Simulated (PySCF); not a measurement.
# PrF2+: ligand-field states, part 2 of 2

PySCF 2.14.0. Atoms count from 0.

## 5. Ligand-field states: state-averaged CASSCF (bond angle at 150°)

The job: settings as JSON, then the geometry in Å.

```
{"job": {"kind": "lf", "basis": {"metal": "x2c-TZVPall", "ligand": "x2c-SVPall"}, "nevpt": true, "reuse": true}, "charge": 1, "metal": "Pr", "open_shell": "f2"}
Pr     0.000000     0.000000     0.000000
F      0.530579     0.000000     1.980148
F      0.530579     0.000000    -1.980148
```

Level: state-averaged CASSCF of the metal f shell, SC-NEVPT2 on the averaged canonical orbitals, state-interaction spin-orbit coupling.

Standard output:

```text
basis functions 132, electrons 76, active (2e, 7o)
start from the orbitals of the previous structure
stage 1: DIIS on the effective Fock matrix, level shift 0.30
cycle   1  E = -9431.6255357068  dE = -9.432e+03  max|g| = 2.686e+01
cycle   2  E = -9432.2452275068  dE = -6.197e-01  max|g| = 2.957e-01
cycle   3  E = -9432.2814967378  dE = -3.627e-02  max|g| = 9.076e-02
cycle   4  E = -9432.2790096113  dE =  2.487e-03  max|g| = 1.483e-01
cycle   5  E = -9432.2847510424  dE = -5.741e-03  max|g| = 1.202e-01
cycle   6  E = -9432.2903800896  dE = -5.629e-03  max|g| = 4.960e-02
cycle   7  E = -9432.2912304553  dE = -8.504e-04  max|g| = 3.479e-02
cycle   8  E = -9432.2913712413  dE = -1.408e-04  max|g| = 3.385e-02
cycle   9  E = -9432.2913840219  dE = -1.278e-05  max|g| = 3.437e-02
cycle  10  E = -9432.2914079347  dE = -2.391e-05  max|g| = 3.400e-02
cycle  11  E = -9432.2914437442  dE = -3.581e-05  max|g| = 3.242e-02
cycle  12  E = -9432.2914795100  dE = -3.577e-05  max|g| = 3.135e-02
cycle  13  E = -9432.2914899084  dE = -1.040e-05  max|g| = 3.153e-02
cycle  14  E = -9432.2914897957  dE =  1.128e-07  max|g| = 3.171e-02
cycle  15  E = -9432.2915787584  dE = -8.896e-05  max|g| = 2.808e-02
cycle  16  E = -9432.2916637156  dE = -8.496e-05  max|g| = 2.273e-02
cycle  17  E = -9432.2916952663  dE = -3.155e-05  max|g| = 2.248e-02
cycle  18  E = -9432.2916960930  dE = -8.266e-07  max|g| = 2.112e-02
cycle  19  E = -9432.2916658682  dE =  3.022e-05  max|g| = 2.362e-02
cycle  20  E = -9432.2916162792  dE =  4.959e-05  max|g| = 2.628e-02
cycle  21  E = -9432.2915508168  dE =  6.546e-05  max|g| = 2.965e-02
cycle  22  E = -9432.2914599386  dE =  9.088e-05  max|g| = 3.416e-02
cycle  23  E = -9432.2913771642  dE =  8.277e-05  max|g| = 3.801e-02
cycle  24  E = -9432.2913255812  dE =  5.158e-05  max|g| = 3.970e-02
cycle  25  E = -9432.2911502497  dE =  1.753e-04  max|g| = 4.587e-02
cycle  26  E = -9432.2909717546  dE =  1.785e-04  max|g| = 4.801e-02
stage 2: quasi-Newton rotations from the point of smallest gradient
cycle  28  E = -9432.2918706895  dE = -1.746e-04  max|g| = 4.011e-03
cycle  29  E = -9432.2918924115  dE = -2.172e-05  max|g| = 2.290e-03
cycle  30  E = -9432.2918963288  dE = -3.917e-06  max|g| = 5.744e-04
cycle  31  E = -9432.2918965339  dE = -2.051e-07  max|g| = 1.909e-04
cycle  32  E = -9432.2918965648  dE = -3.094e-08  max|g| = 6.024e-05
cycle  33  E = -9432.2918965677  dE = -2.850e-09  max|g| = 1.091e-05
cycle  34  E = -9432.2918965678  dE = -1.801e-10  max|g| = 2.841e-06
converged average energy = -9432.2918965678

 mult deg   label        CASSCF/cm-1   NEVPT2/cm-1
   3   1   3B1                 0.0           0.0
   3   1   3A2                 0.0           0.0
   3   1   3B2              1727.4        1994.2
   3   1   3A1              1727.5        1994.3
   3   1   3B2              2377.5        2536.9
   3   1   3A2              2561.7        2785.7
   3   1   3B1              2656.2        2874.5
   3   1   3B2              3269.7        3681.5
   3   1   3A1              3272.2        3683.0
   3   1   3A2              3350.2        3887.3
   3   1   3B1              3353.5        3888.1
   3   1   3B2              8020.1        7684.4
   1   1   1B2              7785.6        7892.3
   1   1   1A1              7785.6        7892.4
   3   1   3A2              8400.3        8123.0
   3   1   3B1              8459.7        8185.8
   3   1   3A2              8578.1        8354.0
   3   1   3B1              8627.4        8369.0
   1   1   1A1              8899.6        8887.7
   3   1   3B2              9096.4        8903.6
   3   1   3A1              9099.8        8906.0
   1   1   1B1              8945.5        8988.2
   1   1   1A2              8916.6        8998.0
   1   1   1B2              9111.9        9343.4
   1   1   1A1              9118.5        9344.5
   1   1   1B1              9759.6       10257.4
   1   1   1A2              9759.6       10257.5
   1   1   1A2             22180.4       19879.5
   1   1   1B1             22331.8       20050.1
   1   1   1A1             22953.7       20703.2
   1   1   1B2             23850.9       21315.6
   1   1   1A1             23850.9       21315.6
   1   1   1B2             24076.4       22131.3
   1   1   1A1             24082.8       22136.0
   1   1   1B1             24885.2       22471.6
   1   1   1A2             24885.2       22471.6
   3   1   3B2             27289.8       23507.6
   1   1   1B2             26269.6       24023.4
   1   1   1A1             26269.6       24023.4
   1   1   1A2             27861.8       25829.4
   1   1   1B1             27862.7       25830.1
   1   1   1A1             29401.8       27602.2
   1   1   1B2             29417.3       27618.4
   3   1   3A2             31132.0       27877.6
   3   1   3B1             31328.3       28112.8
   1   1   1A2             30494.2       28900.1
   1   1   1B1             30894.5       29328.3
   1   1   1A1             31305.7       29838.7
   1   1   1A1             63478.2       55716.4

spin-orbit levels / cm-1
      0.00  x2  3A2 0.46 3B1 0.46
   2142.00  x1  3A2 0.61 3A1 0.27 3B2 0.07
   2142.10  x1  3B1 0.61 3B2 0.27 3A1 0.06
   2174.73  x1  3B2 0.37 3A2 0.34 3A1 0.19
   2175.08  x1  3A1 0.37 3B1 0.34 3B2 0.19
   2500.60  x1  3B2 0.49 3A2 0.24 3B1 0.23
   2795.42  x1  3A2 0.46 3B2 0.27 3B2 0.11
   2862.84  x1  3B1 0.45 3B2 0.26 3A1 0.12
   3376.70  x1  3A1 0.36 3A2 0.18 3B1 0.18
   3377.08  x1  3B2 0.36 3A2 0.18 3B1 0.18
   4136.91  x1  3A1 0.77 3B1 0.11 3B1 0.05
   4138.21  x1  3B2 0.77 3A2 0.12 3A2 0.05
   4283.42  x1  3A2 0.52 3B1 0.47
   4283.43  x1  3B1 0.52 3A2 0.47
   4821.39  x1  3B1 0.60 3A2 0.38
   5023.02  x1  3B2 0.54 3A1 0.26 3B2 0.19
   5070.66  x1  3B2 0.50 3B2 0.28 3A1 0.20
   5277.34  x1  3A2 0.31 3A2 0.27 3B1 0.24
   5278.58  x1  3A2 0.35 3B1 0.27 3B1 0.19
   5416.26  x1  3B1 0.42 3B2 0.22 3A1 0.18
   5418.83  x1  3A2 0.42 3A1 0.23 3B2 0.17
   6122.23  x1  3B2 0.51 3A1 0.39 3B1 0.05
   6122.36  x1  3A1 0.51 3B2 0.39 3A2 0.05
   6822.87  x1  3B2 0.45 3B1 0.29 3A2 0.22
   7055.40  x1  3A2 0.45 3A1 0.22 3B2 0.21
   7121.17  x1  3B1 0.45 3B2 0.24 3B2 0.19
   7475.51  x1  3B2 0.43 3B1 0.22 3B1 0.15
   7485.30  x1  3A1 0.42 3A2 0.24 3A2 0.14
   7838.91  x1  3A2 0.52 3B1 0.29 3B2 0.09
   7839.34  x1  3B1 0.53 3A2 0.28 3A1 0.09
```

Wall time 16 s (1 thread of Arm Neoverse V2, shared host); peak memory 0.34 GiB.

Warnings kept with the result: spin Hamiltonian not valid, low-lying orbital states.

From this job:

| quantity | value |
| --- | --- |
| spin-orbit constant ζ | 795 cm⁻¹ |

Powder susceptibility:

| T (K) | χT (cm³ K/mol) | μ(eff) |
| --- | --- | --- |
| 2 | 1.177 | 3.07 |
| 20 | 1.185 | 3.08 |
| 100 | 1.220 | 3.12 |
| 300 | 1.308 | 3.23 |

## 6. Ligand-field states: state-averaged CASSCF (bond angle at 135°)

The job: settings as JSON, then the geometry in Å.

```
{"job": {"kind": "lf", "basis": {"metal": "x2c-TZVPall", "ligand": "x2c-SVPall"}, "nevpt": true, "reuse": true}, "charge": 1, "metal": "Pr", "open_shell": "f2"}
Pr     0.000000     0.000000     0.000000
F      0.784501     0.000000     1.893953
F      0.784501     0.000000    -1.893953
```

With the program's defaults for keys left out, this is: state-averaged CASSCF of the metal f shell, SC-NEVPT2 on the averaged canonical orbitals, state-interaction spin-orbit coupling.

Standard output:

```text
basis functions 132, electrons 76, active (2e, 7o)
start from the orbitals of the previous structure
stage 1: DIIS on the effective Fock matrix, level shift 0.30
cycle   1  E = -9430.9234404464  dE = -9.431e+03  max|g| = 4.098e+01
cycle   2  E = -9432.2005229352  dE = -1.277e+00  max|g| = 4.226e-01
cycle   3  E = -9432.2705056561  dE = -6.998e-02  max|g| = 1.822e-01
cycle   4  E = -9432.2734094652  dE = -2.904e-03  max|g| = 1.902e-01
cycle   5  E = -9432.2873539461  dE = -1.394e-02  max|g| = 1.424e-01
cycle   6  E = -9432.2956856974  dE = -8.332e-03  max|g| = 4.833e-02
cycle   7  E = -9432.2975662943  dE = -1.881e-03  max|g| = 2.433e-02
cycle   8  E = -9432.2977644678  dE = -1.982e-04  max|g| = 2.085e-02
cycle   9  E = -9432.2978516579  dE = -8.719e-05  max|g| = 1.741e-02
cycle  10  E = -9432.2979213317  dE = -6.967e-05  max|g| = 1.572e-02
cycle  11  E = -9432.2979616647  dE = -4.033e-05  max|g| = 1.278e-02
cycle  12  E = -9432.2979877849  dE = -2.612e-05  max|g| = 1.069e-02
cycle  13  E = -9432.2979976313  dE = -9.846e-06  max|g| = 9.845e-03
cycle  14  E = -9432.2980070036  dE = -9.372e-06  max|g| = 8.370e-03
cycle  15  E = -9432.2980119649  dE = -4.961e-06  max|g| = 8.160e-03
cycle  16  E = -9432.2980180193  dE = -6.054e-06  max|g| = 7.324e-03
cycle  17  E = -9432.2980191515  dE = -1.132e-06  max|g| = 7.723e-03
cycle  18  E = -9432.2980196411  dE = -4.896e-07  max|g| = 7.757e-03
cycle  19  E = -9432.2980210378  dE = -1.397e-06  max|g| = 7.816e-03
cycle  20  E = -9432.2980219607  dE = -9.229e-07  max|g| = 7.652e-03
cycle  21  E = -9432.2980226721  dE = -7.114e-07  max|g| = 7.306e-03
cycle  22  E = -9432.2980234258  dE = -7.537e-07  max|g| = 7.293e-03
cycle  23  E = -9432.2980289733  dE = -5.547e-06  max|g| = 5.454e-03
cycle  24  E = -9432.2980327857  dE = -3.812e-06  max|g| = 3.478e-03
cycle  25  E = -9432.2980318644  dE =  9.213e-07  max|g| = 4.046e-03
cycle  26  E = -9432.2980297958  dE =  2.069e-06  max|g| = 4.174e-03
stage 2: quasi-Newton rotations from the point of smallest gradient
cycle  28  E = -9432.2980409149  dE = -8.129e-06  max|g| = 8.764e-04
cycle  29  E = -9432.2980419664  dE = -1.052e-06  max|g| = 3.200e-04
cycle  30  E = -9432.2980420829  dE = -1.165e-07  max|g| = 1.229e-04
cycle  31  E = -9432.2980421091  dE = -2.616e-08  max|g| = 2.595e-05
cycle  32  E = -9432.2980421116  dE = -2.516e-09  max|g| = 1.212e-05
cycle  33  E = -9432.2980421119  dE = -2.692e-10  max|g| = 5.424e-06
converged average energy = -9432.2980421119

 mult deg   label        CASSCF/cm-1   NEVPT2/cm-1
   3   1   3B1                 0.0           0.0
   3   1   3A2                 0.0           0.0
   3   1   3B2              1343.4        1537.6
   3   1   3A1              1343.9        1537.7
   3   1   3B2              2183.1        2341.8
   3   1   3A2              2133.3        2383.6
   3   1   3B1              2227.8        2506.1
   3   1   3A2              2574.3        2952.8
   3   1   3B1              2635.8        2972.6
   3   1   3B2              2652.2        2998.2
   3   1   3A1              2667.5        3008.2
   3   1   3B2              7627.9        7161.3
   3   1   3A2              7692.7        7277.6
   3   1   3B1              7834.8        7393.6
   1   1   1B2              7578.2        7645.8
   1   1   1A1              7578.9        7646.2
   3   1   3A2              8046.7        7691.3
   3   1   3B1              8109.6        7734.0
   3   1   3B2              8254.7        7881.7
   3   1   3A1              8267.1        7889.4
   1   1   1A1              8541.8        8556.1
   1   1   1B1              8613.7        8634.7
   1   1   1A2              8573.5        8655.8
   1   1   1B2              8772.0        8908.8
   1   1   1A1              8793.8        8919.2
   1   1   1B1              8874.9        9197.9
   1   1   1A2              8874.5        9199.4
   1   1   1A2             21834.0       19460.0
   1   1   1B1             22102.1       19761.1
   1   1   1A1             22302.1       19974.1
   1   1   1B2             23302.5       21197.8
   1   1   1A1             23329.1       21221.7
   1   1   1B2             23867.8       21331.9
   1   1   1A1             23867.9       21331.9
   1   1   1B1             24871.1       22453.2
   1   1   1A2             24871.1       22453.2
   3   1   3B2             27210.7       23400.8
   1   1   1A1             26091.0       23805.9
   1   1   1B2             26091.1       23806.0
   1   1   1A2             27349.6       25219.4
   1   1   1B1             27360.3       25228.5
   1   1   1A1             28378.5       26412.1
   1   1   1B2             28497.4       26531.3
   3   1   3A2             30130.3       26675.4
   1   1   1A2             28978.2       27128.1
   3   1   3B1             30533.3       27141.3
   1   1   1B1             29725.7       27929.8
   1   1   1A1             29803.9       28047.6
   1   1   1A1             62787.9       54868.9

spin-orbit levels / cm-1
      0.00  x1  3A2 0.46 3B1 0.45 3A1 0.06
      0.01  x1  3B1 0.46 3A2 0.45 3B2 0.06
   1640.02  x1  3A1 0.44 3B2 0.34 3A2 0.11
   1642.77  x1  3B2 0.44 3A1 0.34 3B1 0.13
   2163.93  x1  3A2 0.92 3B2 0.05
   2164.72  x1  3B1 0.92 3A1 0.06
   2259.06  x1  3B2 0.44 3B1 0.24 3A2 0.22
   2473.22  x1  3A2 0.29 3B2 0.23 3B2 0.15
   2560.45  x1  3A1 0.30 3A2 0.26 3B1 0.20
   2561.79  x1  3B1 0.22 3B1 0.21 3B2 0.21
   2591.21  x1  3B2 0.28 3A2 0.27 3B1 0.17
   3688.69  x1  3A1 0.68 3B1 0.11 3B1 0.09
   3699.09  x1  3B2 0.67 3A2 0.14 3A2 0.05
   4317.46  x1  3A2 0.51 3B1 0.48
   4317.67  x1  3B1 0.51 3A2 0.48
   4491.36  x1  3A1 0.34 3A1 0.17 3B1 0.16
   4509.89  x1  3B2 0.35 3A2 0.23 3B2 0.17
   4579.57  x1  3B1 0.52 3A2 0.21 3B1 0.20
   4681.33  x1  3B2 0.40 3B2 0.39 3B1 0.09
   4709.49  x1  3A1 0.42 3B2 0.37 3A2 0.09
   4739.00  x1  3B1 0.42 3A2 0.41 3B2 0.13
   4780.70  x1  3A2 0.49 3A2 0.23 3B1 0.15
   5744.45  x1  3B2 0.51 3A1 0.35 3B1 0.06
   5745.66  x1  3A1 0.51 3B2 0.35 3A2 0.06
   6671.43  x1  3B1 0.42 3B2 0.34 3A2 0.11
   6692.55  x1  3B1 0.29 3A2 0.28 3B2 0.12
   6703.95  x1  3A2 0.28 3A2 0.25 3B1 0.19
   6727.70  x1  3A2 0.40 3B2 0.25 3A1 0.25
   6819.54  x1  3B1 0.36 3B2 0.28 3B2 0.21
   7189.84  x1  3B1 0.45 3A1 0.37 3A2 0.09
```

Run time: 16 s. Hardware: 1 thread of Arm Neoverse V2, shared host; peak memory 0.34 GiB.

Warnings kept with the result: spin Hamiltonian not valid, low-lying orbital states.

Key values:

| quantity | value |
| --- | --- |
| spin-orbit constant ζ | 794 cm⁻¹ |

Powder susceptibility:

| T (K) | χT (cm³ K/mol) | μ(eff) |
| --- | --- | --- |
| 2 | 1.182 | 3.07 |
| 20 | 1.190 | 3.08 |
| 100 | 1.230 | 3.14 |
| 300 | 1.327 | 3.26 |

## 7. Ligand-field states: state-averaged CASSCF (bond angle at 120°)

The job: settings as JSON, then the geometry in Å.

```
{"job": {"kind": "lf", "basis": {"metal": "x2c-TZVPall", "ligand": "x2c-SVPall"}, "nevpt": true, "reuse": true}, "charge": 1, "metal": "Pr", "open_shell": "f2"}
Pr     0.000000     0.000000     0.000000
F      1.025000     0.000000     1.775352
F      1.025000     0.000000    -1.775352
```

Level: state-averaged CASSCF of the metal f shell, SC-NEVPT2 on the averaged canonical orbitals, state-interaction spin-orbit coupling.

Standard output:

```text
basis functions 132, electrons 76, active (2e, 7o)
start from the orbitals of the previous structure
stage 1: DIIS on the effective Fock matrix, level shift 0.30
cycle   1  E = -9430.9055720607  dE = -9.431e+03  max|g| = 4.237e+01
cycle   2  E = -9432.2057241284  dE = -1.300e+00  max|g| = 3.806e-01
cycle   3  E = -9432.2757823905  dE = -7.006e-02  max|g| = 1.710e-01
cycle   4  E = -9432.2772497717  dE = -1.467e-03  max|g| = 1.945e-01
cycle   5  E = -9432.2917321289  dE = -1.448e-02  max|g| = 1.354e-01
cycle   6  E = -9432.2978882056  dE = -6.156e-03  max|g| = 5.629e-02
cycle   7  E = -9432.3005421677  dE = -2.654e-03  max|g| = 1.963e-02
cycle   8  E = -9432.3008565846  dE = -3.144e-04  max|g| = 8.591e-03
cycle   9  E = -9432.3009054705  dE = -4.889e-05  max|g| = 4.470e-03
cycle  10  E = -9432.3009287395  dE = -2.327e-05  max|g| = 4.234e-03
cycle  11  E = -9432.3009352974  dE = -6.558e-06  max|g| = 4.506e-03
cycle  12  E = -9432.3009386111  dE = -3.314e-06  max|g| = 3.992e-03
cycle  13  E = -9432.3009412938  dE = -2.683e-06  max|g| = 3.295e-03
cycle  14  E = -9432.3009428091  dE = -1.515e-06  max|g| = 2.724e-03
cycle  15  E = -9432.3009439953  dE = -1.186e-06  max|g| = 2.139e-03
cycle  16  E = -9432.3009447467  dE = -7.514e-07  max|g| = 1.632e-03
cycle  17  E = -9432.3009449192  dE = -1.725e-07  max|g| = 1.364e-03
cycle  18  E = -9432.3009450232  dE = -1.041e-07  max|g| = 1.229e-03
cycle  19  E = -9432.3009451772  dE = -1.540e-07  max|g| = 1.065e-03
cycle  20  E = -9432.3009452388  dE = -6.154e-08  max|g| = 8.884e-04
cycle  21  E = -9432.3009453011  dE = -6.233e-08  max|g| = 8.514e-04
cycle  22  E = -9432.3009453870  dE = -8.591e-08  max|g| = 6.696e-04
cycle  23  E = -9432.3009454293  dE = -4.230e-08  max|g| = 6.894e-04
cycle  24  E = -9432.3009454421  dE = -1.276e-08  max|g| = 6.980e-04
cycle  25  E = -9432.3009454199  dE =  2.221e-08  max|g| = 8.170e-04
cycle  26  E = -9432.3009453376  dE =  8.224e-08  max|g| = 9.262e-04
cycle  27  E = -9432.3009451969  dE =  1.408e-07  max|g| = 1.089e-03
stage 2: quasi-Newton rotations from the point of smallest gradient
cycle  29  E = -9432.3009456903  dE = -3.033e-07  max|g| = 1.555e-04
cycle  30  E = -9432.3009457294  dE = -3.911e-08  max|g| = 6.117e-05
cycle  31  E = -9432.3009457350  dE = -5.544e-09  max|g| = 2.386e-05
cycle  32  E = -9432.3009457357  dE = -7.713e-10  max|g| = 5.545e-06
converged average energy = -9432.3009457357

 mult deg   label        CASSCF/cm-1   NEVPT2/cm-1
   3   1   3B1                 0.1           0.0
   3   1   3A2                 0.0           0.0
   3   1   3B2               854.7         992.2
   3   1   3A1               857.4         993.0
   3   1   3A2              1460.4        1717.1
   3   1   3B1              1475.4        1746.9
   3   1   3B2              1866.4        2030.9
   3   1   3A2              1985.3        2240.1
   3   1   3B2              2017.6        2294.7
   3   1   3A1              2050.8        2318.7
   3   1   3B1              2119.8        2345.2
   3   1   3A2              7025.6        6499.7
   3   1   3B2              7181.1        6598.6
   3   1   3B1              7251.4        6692.9
   3   1   3B2              7489.1        6991.6
   3   1   3A1              7517.7        7007.2
   3   1   3A2              7491.4        7029.6
   3   1   3B1              7564.9        7089.6
   1   1   1B2              7284.3        7314.8
   1   1   1A1              7287.5        7317.4
   1   1   1A1              8125.3        8156.2
   1   1   1B1              8202.1        8207.1
   1   1   1B1              8039.2        8230.9
   1   1   1A2              8037.6        8232.2
   1   1   1A2              8170.3        8244.0
   1   1   1B2              8371.2        8438.0
   1   1   1A1              8415.4        8462.6
   1   1   1A2             21455.5       19014.4
   1   1   1A1             21589.1       19181.4
   1   1   1B1             21800.8       19403.5
   1   1   1B2             22498.5       20259.5
   1   1   1A1             22570.2       20329.6
   1   1   1B2             23930.9       21398.6
   1   1   1A1             23930.9       21398.6
   1   1   1A2             24861.1       22439.8
   1   1   1B1             24861.2       22439.9
   3   1   3B2             27131.7       23296.3
   1   1   1A1             25862.6       23544.9
   1   1   1B2             25864.4       23546.5
   1   1   1A2             26686.2       24481.6
   1   1   1B1             26768.4       24553.8
   1   1   1A1             27137.9       25029.1
   1   1   1B2             27534.0       25431.4
   1   1   1A2             27574.0       25514.4
   3   1   3A2             29126.2       25519.7
   3   1   3B1             29757.6       26223.7
   1   1   1A1             28599.5       26624.0
   1   1   1B1             28604.2       26628.0
   1   1   1A1             62102.5       54060.6

spin-orbit levels / cm-1
      0.00  x1  3A2 0.45 3B1 0.43 3A1 0.08
      0.12  x1  3B1 0.45 3A2 0.43 3B2 0.08
   1077.80  x1  3A1 0.43 3B2 0.30 3A2 0.20
   1083.59  x1  3B2 0.43 3A1 0.30 3B1 0.20
   1709.37  x1  3B1 0.39 3B2 0.21 3A2 0.17
   1800.14  x1  3A2 0.36 3A1 0.25 3B1 0.13
   2005.84  x1  3A2 0.34 3B2 0.23 3B2 0.18
   2023.76  x1  3A2 0.30 3B2 0.25 3A2 0.14
   2033.93  x1  3B1 0.30 3B2 0.23 3A1 0.17
   2206.79  x1  3B1 0.76 3A1 0.08 3B1 0.06
   2209.10  x1  3A2 0.76 3B2 0.08 3B2 0.07
   3182.94  x1  3A1 0.58 3B1 0.24 3B1 0.08
   3193.24  x1  3B2 0.58 3A2 0.19 3A2 0.08
   3729.76  x1  3A2 0.32 3B2 0.26 3B2 0.15
   3747.12  x1  3B1 0.35 3A1 0.27 3A1 0.19
   4073.29  x1  3B1 0.36 3B1 0.34 3A1 0.16
   4149.61  x1  3B1 0.39 3A2 0.29 3B2 0.17
   4184.57  x1  3B2 0.50 3A1 0.37 3A2 0.06
   4256.08  x1  3B2 0.57 3B2 0.24 3A1 0.10
   4261.01  x1  3A2 0.73 3B1 0.10 3A2 0.07
   4381.62  x1  3B1 0.50 3A2 0.43
   4383.18  x1  3A2 0.49 3B1 0.42 3A2 0.05
   5294.35  x1  3A1 0.50 3B2 0.30 3A2 0.08
   5297.14  x1  3B2 0.50 3A1 0.30 3B1 0.08
   5900.62  x1  3B1 0.50 3A2 0.22 3B2 0.20
   5907.87  x1  3A2 0.44 3B1 0.25 3A1 0.20
   6295.73  x1  3B2 0.33 3B1 0.29 3B2 0.20
   6297.11  x1  3A1 0.34 3A2 0.30 3B2 0.23
   6374.58  x1  3B2 0.47 3B1 0.31 3A2 0.08
   6596.52  x1  3B2 0.51 3A2 0.39 3A1 0.05
```

Wall time 16 s (1 thread of Arm Neoverse V2, shared host); peak memory 0.34 GiB.

Warnings kept with the result: spin Hamiltonian not valid, low-lying orbital states.

Key values:

| quantity | value |
| --- | --- |
| spin-orbit constant ζ | 792 cm⁻¹ |

Powder susceptibility:

| T (K) | χT (cm³ K/mol) | μ(eff) |
| --- | --- | --- |
| 2 | 1.175 | 3.07 |
| 20 | 1.187 | 3.08 |
| 100 | 1.237 | 3.15 |
| 300 | 1.359 | 3.30 |

## 8. The runs side by side

From the NEVPT2 states (cm⁻¹; the spread is that of the fitted one-electron ligand-field levels):

| step | setting | ground state | next state | orbital spread | ζ | μ(eff), 300 K |
| --- | --- | --- | --- | --- | --- | --- |
| 2 | as given | 3Hg | 3Gammag at 2402 | 5986 | 797 | 3.22 |
| 3 | bond angle at 170 | 3B1 | 3A2 at 0 | 5796 | 796 | 3.22 |
| 4 | bond angle at 160 | 3B1 | 3A2 at 0 | 5282 | 796 | 3.23 |
| 5 | bond angle at 150 | 3B1 | 3A2 at 0 | 4577 | 795 | 3.23 |
| 6 | bond angle at 135 | 3B1 | 3A2 at 0 | 3418 | 794 | 3.26 |
| 7 | bond angle at 120 | 3B1 | 3A2 at 0 | 2498 | 792 | 3.30 |

## 9. Results

What follows sums up all 2 parts.

```
                                                         quantity       value
            spin-orbit constant ζ (step 2, state-averaged CASSCF)    797 cm⁻¹
ground multiplicity, μ(eff) at 300 K (step 2, 2 donors at 2.05 Å)  3, 3.22 μB
ground multiplicity, μ(eff) at 300 K (step 3, 2 donors at 2.05 Å)  3, 3.22 μB
ground multiplicity, μ(eff) at 300 K (step 4, 2 donors at 2.05 Å)  3, 3.23 μB
ground multiplicity, μ(eff) at 300 K (step 5, 2 donors at 2.05 Å)  3, 3.23 μB
ground multiplicity, μ(eff) at 300 K (step 6, 2 donors at 2.05 Å)  3, 3.26 μB
ground multiplicity, μ(eff) at 300 K (step 7, 2 donors at 2.05 Å)  3, 3.30 μB
```

**Reading.** In step 2, χT goes from 1.17 at 2 K to 1.30 cm³ K/mol at 300 K, as higher levels fill or mix in. The spread of the ligand-field levels runs from 2498 cm⁻¹ (bond angle at 120) to 5986 cm⁻¹ (as given); μ(eff) at 300 K: 3.22 to 3.30 μB.
